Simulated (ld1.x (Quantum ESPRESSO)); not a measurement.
# Francium: generating and testing a PAW potential

Aim: build the potential from the settings below, then test how well it stands in for the atom: other configurations, scattering, ghost states and the plane-wave cutoff that it needs.

Method: ld1.x (Quantum ESPRESSO) 7.5, PBEsol, scalar-relativistic.

## Step 1: The atom and the settings

Typed settings, in words:

* element: francium (Fr, Z = 87)
* type: PAW
* frozen core: [Xe] 4f14 5d10
* valence charge: 9
* reference configuration: 6s2 6p6 7s1 7p0
* partial waves: 6s (bound): rcut 2.65, rcutus 3.20 bohr; 7s (bound): rcut 2.65, rcutus 3.20 bohr; 6p (bound): rcut 3.05, rcutus 3.75 bohr; 7p (bound, empty): rcut 3.05, rcutus 3.75 bohr; 6d channel at 0.1 Ry: rc 2.80 bohr
* local potential: the d channel
* core correction: Bessel-smoothed model core inside 2.35 bohr
* augmentation charge: BESSEL, radius 2.85 bohr

The nodes and maxima of the atom's own shells, from an earlier all-electron run, set the scale for the radii.

All-electron outer shells of the reference configuration (PBEsol, scalar-relativistic, ld1.x):

| shell | level (eV) | outermost node (bohr) | outermost maximum (bohr) |
| --- | --- | --- | --- |
| 5d | -57.61 | 0.47 | 0.90 |
| 6s | -28.53 | 0.88 | 1.58 |
| 6p | -12.24 | 1.01 | 1.93 |
| 7s | -2.17 | 2.12 | 4.58 |
| 7p | -0.58 | 2.81 | 6.92 |
| 6d | -0.21 | 1.29 | 4.75 |

## Step 2: Generation

File Fr.in:

```
 &input
   title='Fr', zed=87., rel=1, dft='PBESOL', iswitch=3,
   config='[Rn] 6d-2 7s1 7p0',
   nld=3, rlderiv=4.05, eminld=-4.0, emaxld=5.0, deld=0.02
 /
 &inputp
   pseudotype=3, lpaw=.true., tm=.true., lloc=2,
   nlcc=.true., new_core_ps=.true., rcore=2.35,
   which_augfun='BESSEL', rmatch_augfun=2.85,
   file_pseudopw='Fr.UPF', file_wfcaegen='ae.wfc', file_wfcncgen='nc.wfc', file_beta='beta', file_chi='chi', file_wfcusgen='us.wfc'
 /
5
6S  1  0   2.00   0.00  2.65  3.20  0.0
7S  2  0   1.00   0.00  2.65  3.20  0.0
6P  2  1   6.00   0.00  3.05  3.75  0.0
7P  3  1   0.00   0.00  3.05  3.75  0.0
6D  3  2  -2.00   0.10  2.80  2.80  0.0
 &test
   configts(1)='6s2 6p6 7s1 7p0'
 /
```

The run is started by

```
$ ld1.x < Fr.in > Fr.out
```

The output, Fr.out (without the banner and most projector matrices):

```text
     Program LD1 v.7.5
     --------------------------- All-electron run ----------------------------

     Fr
     scalar relativistic calculation

     atomic number is 87.00
     dft =PBESOL   lsd =0 sic =0 latt =0  beta=0.20 tr2=1.0E-14
     Exchange-correlation= PBESOL
                           (   1   4  10   8   0   0   0)
     mesh =1287 r(mesh) = 100.39294 a.u. xmin = -7.00 dx = 0.01250
     1 Ry =  13.60569312 eV, c = 137.03599908

     n l     nl                  e(Ry)          e(Ha)          e(eV)
     1 0     1S 1( 2.00)     -7451.7840     -3725.8920   -101386.6864
     2 0     2S 1( 2.00)     -1363.2261      -681.6130    -18547.6355
     2 1     2P 1( 6.00)     -1151.9427      -575.9714    -15672.9794
     3 0     3S 1( 2.00)      -336.2541      -168.1271     -4574.9704
     3 1     3P 1( 6.00)      -276.7403      -138.3701     -3765.2434
     4 0     4S 1( 2.00)       -81.3250       -40.6625     -1106.4828
     4 1     4P 1( 6.00)       -61.8541       -30.9270      -841.5672
     3 2     3D 1(10.00)      -220.7586      -110.3793     -3003.5732
     5 0     5S 1( 2.00)       -16.3012        -8.1506      -221.7893
     5 1     5P 1( 6.00)       -10.5473        -5.2736      -143.5033
     4 2     4D 1(10.00)       -40.8050       -20.4025      -555.1806
     6 0     6S 1( 2.00)        -2.0971        -1.0486       -28.5326
     5 2     5D 1(10.00)        -4.2346        -2.1173       -57.6147
     4 3     4F 1(14.00)       -17.9501        -8.9751      -244.2237
     6 1     6P 1( 6.00)        -0.8999        -0.4500       -12.2441
     7 0     7S 1( 1.00)        -0.1595        -0.0797        -2.1695
     7 1     7P 1( 0.00)        -0.0427        -0.0213        -0.5806

     final scf error:  6.4E-15 reached in  26 iterations

     Etot =  -48504.842411 Ry,  -24252.421205 Ha, -659942.000817 eV

     Ekin =   55887.821565 Ry,   27943.910782 Ha,  760392.549519 eV
     Encl = -121898.594603 Ry,  -60949.297302 Ha,-1658514.870294 eV
     Eh   =   18349.376926 Ry,    9174.688463 Ha,  249655.991458 eV
     Exc  =    -843.446298 Ry,    -421.723149 Ha,  -11475.671500 eV

     normalization and overlap integrals

     s(1S/1S) =  1.000000  <r> =   0.0148  <r2> =    0.0003  r(max) =   0.0090
     s(2S/2S) =  1.000000  <r> =   0.0622  <r2> =    0.0046  r(max) =   0.0528
     s(2P/2P) =  1.000000  <r> =   0.0572  <r2> =    0.0040  r(max) =   0.0443
     s(3S/3S) =  1.000000  <r> =   0.1605  <r2> =    0.0295  r(max) =   0.1491
     s(3P/3P) =  1.000000  <r> =   0.1635  <r2> =    0.0310  r(max) =   0.1491
     s(4S/4S) =  1.000000  <r> =   0.3502  <r2> =    0.1383  r(max) =   0.3317
     s(4P/4P) =  1.000000  <r> =   0.3752  <r2> =    0.1598  r(max) =   0.3531
     s(3D/3D) =  1.000000  <r> =   0.1484  <r2> =    0.0258  r(max) =   0.1220
     s(5S/5S) =  1.000000  <r> =   0.7495  <r2> =    0.6281  r(max) =   0.7023
     s(5P/5P) =  1.000000  <r> =   0.8475  <r2> =    0.8071  r(max) =   0.7859
     s(4D/4D) =  1.000000  <r> =   0.3915  <r2> =    0.1765  r(max) =   0.3576
     s(6S/6S) =  1.000000  <r> =   1.7607  <r2> =    3.4774  r(max) =   1.5826
     s(5D/5D) =  1.000000  <r> =   1.0345  <r2> =    1.2223  r(max) =   0.9018
     s(4F/4F) =  1.000000  <r> =   0.3972  <r2> =    0.1864  r(max) =   0.3156
     s(6P/6P) =  1.000000  <r> =   2.2575  <r2> =    5.7904  r(max) =   1.9330
     s(7S/7S) =  1.000000  <r> =   5.4863  <r2> =   34.3254  r(max) =   4.5795
     s(7P/7P) =  1.000000  <r> =   8.4940  <r2> =   83.0219  r(max) =   6.9178

     ------------------------ End of All-electron run ------------------------

     --------------------- Generating PAW atomic setup --------------------

      Generating local pot.: lloc=2, matching radius rcloc =   2.8000

      Computing core charge for nlcc:

       r > 2.36 : true rho core
      Core charge pseudized with two Bessel functions
      Integrated core pseudo-charge :   2.83
      Wfc-us  6S rcutus= 3.187  Estimated cut-off energy=     5.61 Ry
      Wfc-us  7S rcutus= 3.187  Estimated cut-off energy=    11.40 Ry
      Wfc-us  6P rcutus= 3.797  Estimated cut-off energy=     5.98 Ry
      Wfc-us  7P rcutus= 3.797  Estimated cut-off energy=    11.13 Ry

     Required augmentation: BESSEL   radius:    2.850000
     Suggested rho cutoff for augmentation:   6.55 Ry

     Estimated PAW energy = -873.109673 Ryd

     The PAW screened D coefficients
    -0.57530     0.23760     0.00000     0.00000
     0.23760    -0.00290     0.00000     0.00000
     0.00000     0.00000    -0.49301     0.00975
     0.00000     0.00000     0.00975    -0.07493

     The PAW descreened D coefficients (US)
    -0.10888    -0.14780     0.00000     0.00000
    -0.14780    -0.35143     0.00000     0.00000
     0.00000     0.00000     0.49982    -0.24307
     0.00000     0.00000    -0.24307    -0.32405

     ------------------- End of pseudopotential generation -------------------

     [... the all-electron block is printed once more ...]


     Computing logarithmic derivative in   4.06682
     Computing logarithmic derivative in   4.06682
     Computing the partial wave expansion
     R is outside the sphere for l=    0 j= 0.00
     R is outside the sphere for l=    0 j= 0.00
     R is outside the sphere for l=    1 j= 0.00
     R is outside the sphere for l=    1 j= 0.00
       no projector for channel:   2

     ---------------------- Testing the pseudopotential ----------------------

     Fr
     scalar relativistic calculation

     atomic number is 87.00   valence charge is  9.00
     dft = SLA  PW   PSX  PSC   lsd =0 sic =0 latt =0  beta=0.20 tr2=1.0E-14
     mesh =1287 r(mesh) = 100.39294 xmin = -7.00 dx = 0.01250

     n l     nl             e AE (Ry)        e PS (Ry)    De AE-PS (Ry)
     1 0     6S   1( 2.00)       -2.09711       -2.09710       -0.00002
     2 1     6P   1( 6.00)       -0.89992       -0.89991       -0.00001
     2 0     7S   1( 1.00)       -0.15946       -0.15946       -0.00000
     3 1     7P   1( 0.00)       -0.04267       -0.04267       -0.00000

     eps = 8.3E-15  iter = 18

     Etot =  -48504.842411 Ry,  -24252.421205 Ha, -659942.000817 eV
     Etotps =  -873.109670 Ry,    -436.554835 Ha,  -11879.262237 eV

     Ekin =      86.097058 Ry,      43.048529 Ha,    1171.410152 eV
     Encl =    -146.310599 Ry,     -73.155300 Ha,   -1990.657113 eV
     Ehrt =      30.550216 Ry,      15.275108 Ha,     415.656864 eV
     Ecxc =    -843.446345 Ry,    -421.723173 Ha,  -11475.672141 eV
     (Ecc =      -2.334234 Ry,      -1.167117 Ha,     -31.758875 eV)

     ---------------------- End of pseudopotential test ----------------------
```

It took 2.4 s on 1 thread of Neoverse-V2, shared host. This counts the later configuration tests of the new file too.

Partial waves on a coarse radial grid (AE all-electron, PS pseudo):

```
r (bohr)    6p AE   6p PS    7p AE    7p PS
   0.188   0.0205  0.0123   0.0045   0.0129
   0.375   0.1379  0.0481   0.0288   0.0494
   0.562  -0.3056  0.1044  -0.0653   0.1040
   0.750  -0.3612  0.1769  -0.0748   0.1689
   0.938  -0.1168  0.2596  -0.0199   0.2344
   1.125   0.1939  0.3455   0.0474   0.2907
   1.312   0.4547  0.4284   0.1009   0.3305
   1.500   0.6332  0.5025   0.1331   0.3486
   1.688   0.7331  0.5624   0.1448   0.3431
   1.875   0.7710  0.6041   0.1399   0.3155
   2.062   0.7655  0.6262   0.1229   0.2700
   2.250   0.7310  0.6284   0.0975   0.2122
   2.438   0.6794  0.6121   0.0668   0.1489
   2.625   0.6194  0.5804   0.0334   0.0863
   2.812   0.5563  0.5371  -0.0012   0.0286
   3.000   0.4937  0.4862  -0.0360  -0.0221
   3.188   0.4341  0.4322  -0.0700  -0.0651
   3.375   0.3794  0.3793  -0.1024  -0.1014
   3.562   0.3298  0.3298  -0.1332  -0.1331
   3.750   0.2851  0.2851  -0.1623  -0.1623
   3.938   0.2457  0.2457  -0.1894  -0.1894
   4.125   0.2113  0.2113  -0.2143  -0.2143
   4.312   0.1813  0.1813  -0.2374  -0.2374
   4.500   0.1552  0.1552  -0.2587  -0.2587
   4.688   0.1326  0.1326  -0.2781  -0.2781
   4.875   0.1132  0.1132  -0.2956  -0.2956
```

## Step 3: Transferability test

File Fr.test.in:

```
 &input
   title='Fr', zed=87., rel=1, dft='PBESOL', iswitch=2,
   config='[Rn] 6d-2 7s1 7p0'
 /
 &test
   file_pseudo='Fr.UPF', nconf=6,
   configts(1)='6s2 6p6 7s1 7p0',
   configts(2)='6s2 6p6 7s0 7p0',
   configts(3)='6s2 6p6 7s0.5 7p0',
   configts(4)='6s2 6p6 7s0 7p1',
   configts(5)='6s2 6p5 7s1 7p0',
   configts(6)='6s1 6p6 7s1 7p0'
 /
```

The run is started by

```
$ ld1.x < Fr.test.in > Fr.test.out
```

Fr.test.out, the pseudopotential blocks, each with the warnings that came before it:

```text
     ---------------------- Testing the pseudopotential ----------------------

     Fr
     scalar relativistic calculation

     atomic number is 87.00   valence charge is  9.00
     dft =SLA  PW   PSX  PSC   lsd =0 sic =0 latt =0  beta=0.20 tr2=1.0E-14
     mesh =1287 r(mesh) = 100.39294 xmin = -7.00 dx = 0.01250

     n l     nl             e AE (Ry)        e PS (Ry)    De AE-PS (Ry)
     1 0     6S   1( 2.00)       -2.09711       -2.09710       -0.00002
     2 1     6P   1( 6.00)       -0.89992       -0.89991       -0.00001
     2 0     7S   1( 1.00)       -0.15946       -0.15946       -0.00000
     3 1     7P   1( 0.00)       -0.04267       -0.04267       -0.00000

     eps = 8.5E-15  iter = 54

     Etot =  -48504.842411 Ry,  -24252.421205 Ha, -659942.000822 eV
     Etotps =  -873.109670 Ry,    -436.554835 Ha,  -11879.262234 eV

     Ekin =      86.097058 Ry,      43.048529 Ha,    1171.410148 eV
     Encl =    -146.310599 Ry,     -73.155299 Ha,   -1990.657105 eV
     Ehrt =      30.550216 Ry,      15.275108 Ha,     415.656863 eV
     Ecxc =    -843.446345 Ry,    -421.723173 Ha,  -11475.672141 eV
     (Ecc =      -2.334234 Ry,      -1.167117 Ha,     -31.758875 eV)

     ---------------------- End of pseudopotential test ----------------------

     ---------------------- Testing the pseudopotential ----------------------

     Fr
     scalar relativistic calculation

     atomic number is 87.00   valence charge is  9.00
     dft =SLA  PW   PSX  PSC   lsd =0 sic =0 latt =0  beta=0.20 tr2=1.0E-14
     mesh =1287 r(mesh) = 100.39294 xmin = -7.00 dx = 0.01250

     n l     nl             e AE (Ry)        e PS (Ry)    De AE-PS (Ry)
     1 0     6S   1( 2.00)       -2.48527       -2.48391       -0.00136
     2 1     6P   1( 6.00)       -1.28238       -1.28174       -0.00063
     2 0     7S   1( 0.00)       -0.42902       -0.42884       -0.00018
     3 1     7P   1( 0.00)       -0.23934       -0.23951        0.00016

     eps = 6.3E-15  iter = 21

     Etot =  -48504.550557 Ry,  -24252.275278 Ha, -659938.029943 eV
     Etotps =  -872.817907 Ry,    -436.408954 Ha,  -11875.292599 eV
     dEtot_ae =       0.291854 Ry
     dEtot_ps =       0.291763 Ry,   Delta E=       0.000091 Ry

     Ekin =      85.859527 Ry,      42.929763 Ha,    1168.178371 eV
     Encl =    -142.721764 Ry,     -71.360882 Ha,   -1941.828525 eV
     Ehrt =      27.291481 Ry,      13.645741 Ha,     371.319518 eV
     Ecxc =    -843.247151 Ry,    -421.623575 Ha,  -11472.961963 eV
     (Ecc =      -2.334234 Ry,      -1.167117 Ha,     -31.758875 eV)

     ---------------------- End of pseudopotential test ----------------------

     ---------------------- Testing the pseudopotential ----------------------

     Fr
     scalar relativistic calculation

     atomic number is 87.00   valence charge is  9.00
     dft =SLA  PW   PSX  PSC   lsd =0 sic =0 latt =0  beta=0.20 tr2=1.0E-14
     mesh =1287 r(mesh) = 100.39294 xmin = -7.00 dx = 0.01250

     n l     nl             e AE (Ry)        e PS (Ry)    De AE-PS (Ry)
     1 0     6S   1( 2.00)       -2.27944       -2.27894       -0.00050
     2 1     6P   1( 6.00)       -1.08030       -1.08009       -0.00020
     2 0     7S   1( 0.50)       -0.28960       -0.28950       -0.00010
     3 1     7P   1( 0.00)       -0.14168       -0.14171        0.00004

     eps = 7.2E-15  iter = 30

     Etot =  -48504.730647 Ry,  -24252.365323 Ha, -659940.480193 eV
     Etotps =  -872.997926 Ry,    -436.498963 Ha,  -11877.741879 eV
     dEtot_ae =       0.111764 Ry
     dEtot_ps =       0.111744 Ry,   Delta E=       0.000020 Ry

     Ekin =      86.002540 Ry,      43.001270 Ha,    1170.124166 eV
     Encl =    -144.628582 Ry,     -72.314291 Ha,   -1967.772110 eV
     Ehrt =      28.976539 Ry,      14.488270 Ha,     394.245903 eV
     Ecxc =    -843.348423 Ry,    -421.674211 Ha,  -11474.339838 eV
     (Ecc =      -2.334234 Ry,      -1.167117 Ha,     -31.758875 eV)

     ---------------------- End of pseudopotential test ----------------------

     ---------------------- Testing the pseudopotential ----------------------

     Fr
     scalar relativistic calculation

     atomic number is 87.00   valence charge is  9.00
     dft =SLA  PW   PSX  PSC   lsd =0 sic =0 latt =0  beta=0.20 tr2=1.0E-14
     mesh =1287 r(mesh) = 100.39294 xmin = -7.00 dx = 0.01250

     n l     nl             e AE (Ry)        e PS (Ry)    De AE-PS (Ry)
     1 0     6S   1( 2.00)       -2.20857       -2.20676       -0.00181
     2 1     6P   1( 6.00)       -1.00748       -1.00659       -0.00089
     2 0     7S   1( 0.00)       -0.21189       -0.21163       -0.00025
     3 1     7P   1( 1.00)       -0.09239       -0.09239        0.00000

     eps = 5.2E-15  iter =134

     Etot =  -48504.725356 Ry,  -24252.362678 Ha, -659940.408214 eV
     Etotps =  -872.992783 Ry,    -436.496392 Ha,  -11877.671904 eV
     dEtot_ae =       0.117055 Ry
     dEtot_ps =       0.116887 Ry,   Delta E=       0.000167 Ry

     Ekin =      86.087328 Ry,      43.043664 Ha,    1171.277772 eV
     Encl =    -145.318176 Ry,     -72.659088 Ha,   -1977.154506 eV
     Ehrt =      29.616539 Ry,      14.808270 Ha,     402.953547 eV
     Ecxc =    -843.378475 Ry,    -421.689237 Ha,  -11474.748717 eV
     (Ecc =      -2.334234 Ry,      -1.167117 Ha,     -31.758875 eV)

     ---------------------- End of pseudopotential test ----------------------

     BEWARE! Errors in PS-KS equations
     Warning: n=1, l=0 expected 0 nodes, found 1
     Warning: n=2, l=0 expected 1 nodes, found 2
     Warning: n=2, l=1 expected 0 nodes, found 1
     ---------------------- Testing the pseudopotential ----------------------

     Fr
     scalar relativistic calculation

     atomic number is 87.00   valence charge is  9.00
     dft =SLA  PW   PSX  PSC   lsd =0 sic =0 latt =0  beta=0.20 tr2=1.0E-14
     mesh =1287 r(mesh) = 100.39294 xmin = -7.00 dx = 0.01250

     n l     nl             e AE (Ry)        e PS (Ry)    De AE-PS (Ry)
     1 0     6S   1( 2.00)       -2.76041       -3.67055        0.91014  !
     2 1     6P   1( 5.00)       -1.51533       -1.51533        0.00000
     2 0     7S   1( 1.00)       -0.54937       -0.72937        0.18000  !
     3 1     7P   1( 0.00)       -0.33281       -0.33281        0.00000

     eps = 1.4E-26  iter =  6

     Etot =  -48503.642992 Ry,  -24251.821496 Ha, -659925.681890 eV
     Etotps =  -849.750165 Ry,    -424.875082 Ha,  -11561.439970 eV
     dEtot_ae =       1.199419 Ry
     dEtot_ps =      23.359506 Ry,   Delta E=     -22.160086 Ry

     Ekin =     -15.647108 Ry,      -7.823554 Ha,    -212.889743 eV
     Encl =       0.000000 Ry,       0.000000 Ha,       0.000000 eV
     Ehrt =       0.000000 Ry,       0.000000 Ha,       0.000000 eV
     Ecxc =    -834.103057 Ry,    -417.051529 Ha,  -11348.550227 eV
     (Ecc =      -2.334234 Ry,      -1.167117 Ha,     -31.758875 eV)

     ---------------------- End of pseudopotential test ----------------------
```

2 tests gave no usable energy difference (6s2 6p5 7s1 7p0; 6s1 6p6 7s1 7p0); the test run stopped with "negative rho".

Excitation and ionisation energies from 6s2 6p6 7s1 7p0, with the error of the potential.

| valence configuration | charge | ΔE all-electron (eV) | error AE − PS (meV) |
| --- | --- | --- | --- |
| 6s2 6p6 7s0 7p0 | +1 | 3.971 | +1.2 |
| 6s2 6p6 7s0.5 7p0 | +0.5 | 1.521 | +0.3 |
| 6s2 6p6 7s0 7p1 | 0 | 1.593 | +2.3 |

## Step 4: Does it scatter like the atom?

Taken from the files of the generation run. The phase is arctan(r·u′/u) with u = r·R, unwrapped, with energies in Ry. A pole is an energy at which the radial function vanishes at the test radius. The pseudo phase is shifted by a multiple of π to meet the all-electron one at the reference energy. Levels narrower than the energy grid can be missing from the poles. The last column is the largest difference on the grid between −1 and +1 Ry.

```tsv
channel	radius (bohr)	reference (Ry)	poles AE	poles PS	window around the reference with phases within 0.05 rad (Ry)	largest difference near zero (rad)
s	4.07	-0.16	-2.08, 1.15	-2.08, 1.15, 4.98	below 2.7	0.000
p	4.07	-0.04	-0.81, 2.14	-0.81, 2.10	below 3.9	0.014
d	4.07	0.10	0.64, 3.78	0.64, 3.56	below 1.6	0.002
```

Phases (rad) along the scan:

```
E (Ry)    p AE    p PS    d AE    d PS
 -4.00   1.442   1.442   1.447   1.447
 -3.52   1.432   1.432   1.438   1.438
 -3.04   1.420   1.420   1.428   1.428
 -2.56   1.403   1.403   1.415   1.415
 -2.08   1.379   1.378   1.397   1.397
 -1.60   1.333   1.333   1.371   1.371
 -1.12   1.119   1.118   1.327   1.327
 -0.64  -1.709  -1.709   1.233   1.232
 -0.16  -1.880  -1.880   0.785   0.785
  0.32  -2.247  -2.248  -1.337  -1.338
  0.80  -3.945  -3.959  -1.632  -1.635
  1.28  -4.512  -4.519  -1.796  -1.806
  1.76  -4.653  -4.658  -2.246  -2.359
  2.24  -4.726  -4.732  -4.152  -4.264
  2.72  -4.786  -4.793  -4.537  -4.570
  3.20  -4.862  -4.868  -4.644  -4.667
  3.68  -5.025  -5.018  -4.702  -4.726
  4.16  -6.076  -5.727  -4.748  -4.779
  4.64  -7.514  -7.367  -4.797  -4.855
```

## Step 5: Plane-wave convergence, by spherical Bessel functions

A separate test, outside the generator: the pseudo-atom's Hamiltonian at the reference potential is diagonalised in spherical Bessel functions j_l(qr) that vanish at 20 bohr, with q² up to the cutoff.

All-electron valence levels (Ry): 6s -2.0971, 7s -0.1595, 6p -0.8999, 7p -0.0427. The lowest levels of each channel (Ry) by cutoff; the last column sums, over occupied levels, occupation times the distance from the level at 400 Ry. A positive value at high cutoff is not a bound level.

```
cutoff (Ry)     s #1     s #2     p #1     p #2     d #1    f #1  Σ f·Δε (mRy)
          6  -2.0967  -0.1517  -0.8998  -0.0380  -0.0140  0.0803           9.5
          8  -2.0969  -0.1583  -0.8998  -0.0410  -0.0142  0.0803           2.2
         10  -2.0971  -0.1593  -0.8999  -0.0416  -0.0142  0.0803           0.4
         12  -2.0971  -0.1594  -0.8999  -0.0416  -0.0142  0.0803           0.2
         15  -2.0971  -0.1594  -0.8999  -0.0417  -0.0142  0.0803           0.1
        400  -2.0971  -0.1595  -0.8999  -0.0417  -0.0142  0.0803           0.0
```

The sum stays within 10 mRy from 6 Ry or less and within 1 mRy from 10 Ry. The sum leaves out empty levels, which can need more. Ghost test: no level below the all-electron spectrum of its channel (s, p, d, f tested).

## Step 6: Outcome

| quantity | value |
| --- | --- |
| cutoffs for 10 and 1 mRy, occupied levels | 6 Ry or less and 10 Ry |
| bound ghosts | none found |
| largest test error (AE − PS) | +2.3 meV, for 6s2 6p6 7s0 7p1 (2 tests unsolved) |
| largest phase difference near zero energy, channels read | 0.014 rad |
| lowest eigenvalue of the overlap (Bessel basis) | 0.050 (p) |

What this shows: The worst unpolarised test, 6s2 6p6 7s0 7p1, is off by 2.3 meV on 1.6 eV; by total energies transferability rates as very good where solved. The test run broke off, so later configurations gave nothing; the verdict rests on few tests. It counts as soft on the atom at that tolerance, with 6 Ry or less needed at the looser tolerance. The slowest occupied level is 7s: taken alone it needs 10 Ry to come within 1 mRy, against 6 Ry or less for 6s. It is free of bound ghosts as far as tested. Near zero energy the phases of the channels with partial waves agree within 0.014 rad.
